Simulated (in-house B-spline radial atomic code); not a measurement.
**At⁵⁵⁺: RPA and G0W0 on different mean-field starts**

Aim: see how far the highest quasi-particle level and the RPA correlation energy of At⁵⁵⁺ depend on the orbitals that they are built on.

Method: RPA, second order, AC-SOSEX and G0W0 (contour deformation) on a non-relativistic mean field, all electrons; no spin-orbit coupling, Breit or QED terms. Code: an in-house B-spline radial atomic code, version 1.

### Step 1. What is computed

| Property | Result |
| --- | --- |
| element | astatine (Z = 85) |
| charge | +55 |
| electrons | 30 |
| configuration | [Ar] 3d10 4s2 |
| next ion, run as well | [Ar] 3d10 4s1 |
| Hamiltonian | non-relativistic, point nucleus |
| starts | Hartree-Fock, PBE, LDA (VWN5), LC-ωPBE, BHandHLYP |

Outer shells as boxes (Hund's rule):

At55+
```
[Ar] core
3d [↑↓][↑↓][↑↓][↑↓][↑↓]
4s [↑↓]
```

### Step 2. Hartree-Fock start

Settings, as recorded:

```ini
Z = 85
electrons = 30.0
configuration = [Ar] 3d10 4s2
hamiltonian = nr
method = hf
lmax = 9
spin_polarised = False
box_radius = 1.95
intervals = 47
```

The run is started by

```bash
$ python run_gw.py task.json out
```

One command runs all members of the session, one after another, from task.json.

From the run's result record (rounded, not every field):

```text
{
  "status": "converged",
  "energies [hartree]": {
    "mean_field": -18898.68295,
    "exx_total": -18898.68295,
    "exchange": -262.5289489,
    "rpa": -2.4398435,
    "rpa_summed": -2.4075741,
    "direct_second_order": -2.5532844,
    "second_order_exchange": 0.74931788,
    "sosex": 0.7228536
  },
  "rpa_by_multipole [hartree]": [-0.445404, -1.01952, -0.402922, -0.259779, -0.131364, -0.0766974, -0.0377012, -0.0207785, -0.00907708, -0.00347097, -0.000744983, -0.000117476],
  "polarisability [bohr^3: independent particles, RPA]": [0.0291077, 0.020582],
  "gap [hartree]": 5.860236,
  "levels [hartree]": [
    {"name": "4s", "occ": 1, "e": -120.685, "sx": -3.84698, "vxc": -3.84698, "sc": -0.2025672, "z": 0.9893816, "qp": -120.8884, "tail": -0.0007990527},
    {"name": "3d", "occ": 1, "e": -214.565, "sx": -11.16287, "vxc": -11.16287, "sc": 0.1197111, "z": 0.9965319, "qp": -214.4483, "tail": -0.003075551},
    {"name": "3p", "occ": 1, "e": -230.7799, "sx": -11.45785, "vxc": -11.45785, "sc": 0.1625124, "z": 0.9871162, "qp": -230.6199, "tail": -0.002550366},
    {"name": "4p", "occ": 0, "e": -114.8248, "sx": -1.815571, "vxc": -1.815571, "sc": -0.1185187, "z": 0.9895886, "qp": -114.9442, "tail": -0.0009153404}
  ],
  "ion_energies [hartree]": {
    "mean_field": -18778.0062,
    "exx_total": -18778.0062,
    "exchange": -260.113136,
    "rpa": -2.2590649,
    "rpa_summed": -2.2275191,
    "direct_second_order": -2.3361551,
    "second_order_exchange": 0.69067802,
    "sosex": 0.67549895
  }
}
```

It took 4.6 s on 1 thread, shared host.

In the record, exx_total is the Hartree-Fock functional on the start's orbitals, rpa_summed the RPA energy up to lmax and rpa the same with the tail beyond it, gap the smallest same-spin excitation energy of the start. For a level, e is the start's value, sx and sc the exchange and correlation self-energies, vxc the start's own term, z the quasi-particle weight, and qp = e + sx − vxc + sc + tail. Deeper levels of weight under 0.85 meet poles of the self-energy and are not shown.

Highest level 4s: -3284.0 eV in the start, -3289.5 eV after G0W0, weight 0.99.

The largest part of the RPA energy comes from multipole 1 (42 % of the sum).

### Step 3. PBE start

The settings differ from step 2 so:

```diff
@@ -4,3 +4,3 @@
 hamiltonian = nr
-method = hf
+method = pbe,pbe
 lmax = 9
```

Results of the run:

```text
{
  "status": "converged",
  "energies [hartree]": {
    "mean_field": -18899.07176,
    "exx_total": -18898.66953,
    "exchange": -262.4756168,
    "rpa": -2.5555446,
    "rpa_summed": -2.5231143,
    "direct_second_order": -2.7112716,
    "second_order_exchange": 0.81252224,
    "sosex": 0.76860273
  },
  "rpa_by_multipole [hartree]": [-0.459007, -1.09886, -0.415996, -0.265479, -0.133536, -0.0777642, -0.038062, -0.0209249, -0.00913017, -0.00348929, -0.000747911, -0.000117903],
  "polarisability [bohr^3: independent particles, RPA]": [0.0438824, 0.0269798],
  "gap [hartree]": 3.779772,
  "levels [hartree]": [
    {"name": "4s", "occ": 1, "e": -119.884, "sx": -3.889504, "vxc": -3.08584, "sc": -0.2385565, "z": 0.9827937, "qp": -120.9271, "tail": -0.0008094857},
    {"name": "3d", "occ": 1, "e": -211.4912, "sx": -11.16462, "vxc": -8.085581, "sc": 0.1416653, "z": 0.9950967, "qp": -214.4316, "tail": -0.003083352},
    {"name": "3p", "occ": 1, "e": -226.9404, "sx": -11.44183, "vxc": -7.602416, "sc": 0.2595983, "z": 0.9583554, "qp": -230.5227, "tail": -0.002486607},
    {"name": "3s", "occ": 1, "e": -235.4272, "sx": -11.82069, "vxc": -7.308334, "sc": 0.02558409, "z": 0.9683422, "qp": -239.9163, "tail": -0.002275721},
    {"name": "4p", "occ": 0, "e": -116.1043, "sx": -1.856333, "vxc": -3.144388, "sc": -0.1407268, "z": 0.9828316, "qp": -114.9579, "tail": -0.0009306378}
  ],
  "ion_energies [hartree]": {
    "mean_field": -18778.0653,
    "exx_total": -18777.99383,
    "exchange": -260.0561202,
    "rpa": -2.3287658,
    "rpa_summed": -2.2970682,
    "direct_second_order": -2.4171741,
    "second_order_exchange": 0.72930826,
    "sosex": 0.70806666
  }
}
```

It took 4.8 s on 1 thread, shared host.

The 4s level moves from -3262.2 to -3290.6 eV (weight 0.98).

### Step 4. LDA (VWN5) start

The settings differ from step 3 so:

```diff
@@ -4,3 +4,3 @@
 hamiltonian = nr
-method = pbe,pbe
+method = lda,vwn
 lmax = 9
```

Results of the run:

```text
{
  "status": "converged",
  "energies [hartree]": {
    "mean_field": -18889.18798,
    "exx_total": -18898.6604,
    "exchange": -262.4012081,
    "rpa": -2.5574947,
    "rpa_summed": -2.5250736,
    "direct_second_order": -2.7142423,
    "second_order_exchange": 0.81372191,
    "sosex": 0.76936913
  },
  "rpa_by_multipole [hartree]": [-0.45958, -1.10017, -0.416136, -0.265477, -0.133516, -0.0777417, -0.0380514, -0.0209192, -0.00912803, -0.0034886, -0.000747617, -0.000117851],
  "polarisability [bohr^3: independent particles, RPA]": [0.0441762, 0.0270814],
  "gap [hartree]": 3.750288,
  "levels [hartree]": [
    {"name": "4s", "occ": 1, "e": -119.9044, "sx": -3.893263, "vxc": -3.106287, "sc": -0.2396679, "z": 0.9825664, "qp": -120.9319, "tail": -0.0008104582},
    {"name": "3d", "occ": 1, "e": -211.4607, "sx": -11.16334, "vxc": -8.040612, "sc": 0.1421823, "z": 0.9950551, "qp": -214.4443, "tail": -0.00308203},
    {"name": "3p", "occ": 1, "e": -226.8674, "sx": -11.4363, "vxc": -7.513794, "sc": 0.2632358, "z": 0.9544715, "qp": -230.5292, "tail": -0.002475054},
    {"name": "3s", "occ": 1, "e": -235.3009, "sx": -11.81061, "vxc": -7.164486, "sc": 0.02798147, "z": 0.9689603, "qp": -239.9213, "tail": -0.002275448},
    {"name": "4p", "occ": 0, "e": -116.1542, "sx": -1.860008, "vxc": -3.195436, "sc": -0.1418825, "z": 0.982619, "qp": -114.9615, "tail": -0.0009322349}
  ],
  "ion_energies [hartree]": {
    "mean_field": -18768.21276,
    "exx_total": -18777.9853,
    "exchange": -259.9839869,
    "rpa": -2.3297541,
    "rpa_summed": -2.2980653,
    "direct_second_order": -2.4184186,
    "second_order_exchange": 0.72996886,
    "sosex": 0.70857466
  }
}
```

Wall time 4.9 s (1 thread, shared host).

G0W0 moves 4s down by 28.0 eV, to -3290.7 eV.

### Step 5. LC-ωPBE start

The settings differ from step 4 so:

```diff
@@ -4,3 +4,3 @@
 hamiltonian = nr
-method = lda,vwn
+method = lc_wpbe
 lmax = 9
```

Results of the run:

```text
{
  "status": "converged",
  "energies [hartree]": {
    "mean_field": -18898.81357,
    "exx_total": -18898.6697,
    "exchange": -262.4698752,
    "rpa": -2.5348075,
    "rpa_summed": -2.5023849,
    "direct_second_order": -2.6783854,
    "second_order_exchange": 0.79716962,
    "sosex": 0.75871979
  },
  "rpa_by_multipole [hartree]": [-0.458137, -1.08123, -0.414414, -0.265056, -0.133406, -0.0777016, -0.0380431, -0.0209176, -0.00912762, -0.00348846, -0.000747741, -0.00011788],
  "polarisability [bohr^3: independent particles, RPA]": [0.0393608, 0.025178],
  "gap [hartree]": 4.229848,
  "levels [hartree]": [
    {"name": "4s", "occ": 1, "e": -120.1442, "sx": -3.890719, "vxc": -3.346613, "sc": -0.231216, "z": 0.9844298, "qp": -120.9203, "tail": -0.0008091197},
    {"name": "3d", "occ": 1, "e": -211.6982, "sx": -11.16359, "vxc": -8.289087, "sc": 0.1394482, "z": 0.9953308, "qp": -214.4363, "tail": -0.003083036},
    {"name": "3p", "occ": 1, "e": -227.1549, "sx": -11.44138, "vxc": -7.814333, "sc": 0.2386625, "z": 0.9735397, "qp": -230.5458, "tail": -0.002524961},
    {"name": "3s", "occ": 1, "e": -235.6549, "sx": -11.82144, "vxc": -7.534506, "sc": 5.452817e-05, "z": 0.9631197, "qp": -239.944, "tail": -0.002262594},
    {"name": "4p", "occ": 0, "e": -115.9143, "sx": -1.856623, "vxc": -2.954263, "sc": -0.1375481, "z": 0.9845576, "qp": -114.9552, "tail": -0.0009314885}
  ],
  "ion_energies [hartree]": {
    "mean_field": -18777.79498,
    "exx_total": -18777.99426,
    "exchange": -260.0504696,
    "rpa": -2.3202339,
    "rpa_summed": -2.2885436,
    "direct_second_order": -2.4062325,
    "second_order_exchange": 0.72111355,
    "sosex": 0.70167754
  }
}
```

Run time: 5.2 s. Hardware: 1 thread, shared host.

G0W0 moves 4s down by 21.1 eV, to -3290.4 eV.

### Step 6. BHandHLYP start

The settings differ from step 5 so:

```diff
@@ -4,3 +4,3 @@
 hamiltonian = nr
-method = lc_wpbe
+method = bhandhlyp
 lmax = 9
```

Results of the run:

```text
{
  "status": "converged",
  "energies [hartree]": {
    "mean_field": -18900.32512,
    "exx_total": -18898.67914,
    "exchange": -262.5049318,
    "rpa": -2.4920429,
    "rpa_summed": -2.4596949,
    "direct_second_order": -2.6216008,
    "second_order_exchange": 0.77568545,
    "sosex": 0.74282546
  },
  "rpa_by_multipole [hartree]": [-0.452183, -1.05395, -0.409161, -0.262572, -0.132433, -0.0772214, -0.0378785, -0.0208503, -0.00910314, -0.00347997, -0.000746392, -0.00011768],
  "polarisability [bohr^3: independent particles, RPA]": [0.0349123, 0.0233134],
  "gap [hartree]": 4.819971,
  "levels [hartree]": [
    {"name": "4s", "occ": 1, "e": -120.3216, "sx": -3.868505, "vxc": -3.504496, "sc": -0.2193542, "z": 0.986615, "qp": -120.9058, "tail": -0.0008035826},
    {"name": "3d", "occ": 1, "e": -213.0568, "sx": -11.16391, "vxc": -9.65364, "sc": 0.1297531, "z": 0.9959887, "qp": -214.4404, "tail": -0.003078889},
    {"name": "3p", "occ": 1, "e": -228.8856, "sx": -11.44951, "vxc": -9.555688, "sc": 0.1999231, "z": 0.9866906, "qp": -230.582, "tail": -0.002551509},
    {"name": "3s", "occ": 1, "e": -237.7066, "sx": -11.84261, "vxc": -9.606666, "sc": -0.1151233, "z": 0.9317925, "qp": -240.0598, "tail": -0.002186141},
    {"name": "4p", "occ": 0, "e": -115.5016, "sx": -1.836233, "vxc": -2.515663, "sc": -0.1287687, "z": 0.9868378, "qp": -114.9519, "tail": -0.000923006}
  ],
  "ion_energies [hartree]": {
    "mean_field": -18779.46489,
    "exx_total": -18778.00283,
    "exchange": -260.0879691,
    "rpa": -2.2918479,
    "rpa_summed": -2.260228,
    "direct_second_order": -2.3736513,
    "second_order_exchange": 0.7072627,
    "sosex": 0.68983495
  }
}
```

Wall time 5 s (1 thread, shared host).

The 4s level moves from -3274.1 to -3290.0 eV (weight 0.99).

### Step 7. Comparison

```csv
start,level,mean field (eV),G0W0 (eV),weight,RPA (hartree),RPA+SOSEX (hartree),"α, direct RPA (bohr³)",time,miss (eV)
Hartree-Fock,4s,-3284.0,-3289.5,0.989,-2.43984,-1.71699,0.02058,4.6 s,-283
PBE,4s,-3262.2,-3290.6,0.983,-2.55554,-1.78694,0.02698,4.8 s,-282
LDA (VWN5),4s,-3262.8,-3290.7,0.983,-2.55749,-1.78813,0.02708,4.9 s,-282
LC-ωPBE,4s,-3269.3,-3290.4,0.984,-2.53481,-1.77609,0.02518,5.2 s,-283
BHandHLYP,4s,-3274.1,-3290.0,0.987,-2.49204,-1.74922,0.02331,5 s,-283
```

The miss is the G0W0 removal energy (the level with its sign changed) less the tabulated theoretical ionisation energy, 3573.0 ± 5 eV. Times are single runs on a shared host.

Energy to remove one electron as a difference of total energies (eV), each species on its own start:

```csv
start,mean field,HF functional,RPA,RPA+SOSEX,second order
Hartree-Fock,3283.8,3283.8,3288.7,3287.4,3288.1
PBE,3292.8,3283.8,3289.9,3288.3,3289.5
LDA (VWN5),3291.9,3283.7,3289.9,3288.3,3289.5
LC-ωPBE,3293.1,3283.7,3289.6,3288.0,3289.1
BHandHLYP,3288.8,3283.8,3289.2,3287.8,3288.7
```

### Step 8. Outcome

```
                                          quantity                                                              value
   highest level, mean field (range over the runs)                                              -3284.0 to -3262.2 eV
         highest level, G0W0 (range over the runs)                                              -3290.7 to -3289.5 eV
                            RPA correlation energy                                           -2.557 to -2.440 hartree
                                         RPA+SOSEX                                         -1.7881 to -1.7170 hartree
tabulated theoretical ionisation energy (4s shell)  3573.0 ± 5 eV (NIST Atomic Spectra Database, ionization energies)
               G0W0 removal energy less that value                                                    -283 to -282 eV
```

**Reading.** G0W0 turns a spread of 21.8 eV among the starts into one of 1.2 eV, 5.4 % of it. Semilocal starts leave the level too high; G0W0 lowers it by 28 eV. The RPA energy is largest in size on LDA (VWN5) and smallest on Hartree-Fock, 4.6 % apart; over the runs it loosely follows the gap of the start, as smaller excitation energies give more correlation. All runs miss the tabulated theoretical ionisation energy, 3573.0 ± 5 eV, by about -283 eV (-7.9 %), far more than they differ among themselves. Relativity, left out here, binds an s electron more tightly: it works in the direction of closing this gap. Read as a removal energy, the bare PBE level is off by -311 eV (-8.7 %) and the nearest bare level, Hartree-Fock's, by -289 eV. As differences of total energies the mean miss over the starts is 283 eV for mean field, 284 eV for RPA, 285 eV for RPA+SOSEX. The reference's uncertainty exceeds the spread between them. For so heavy an element the non-relativistic levels are a model, not the real atom's.
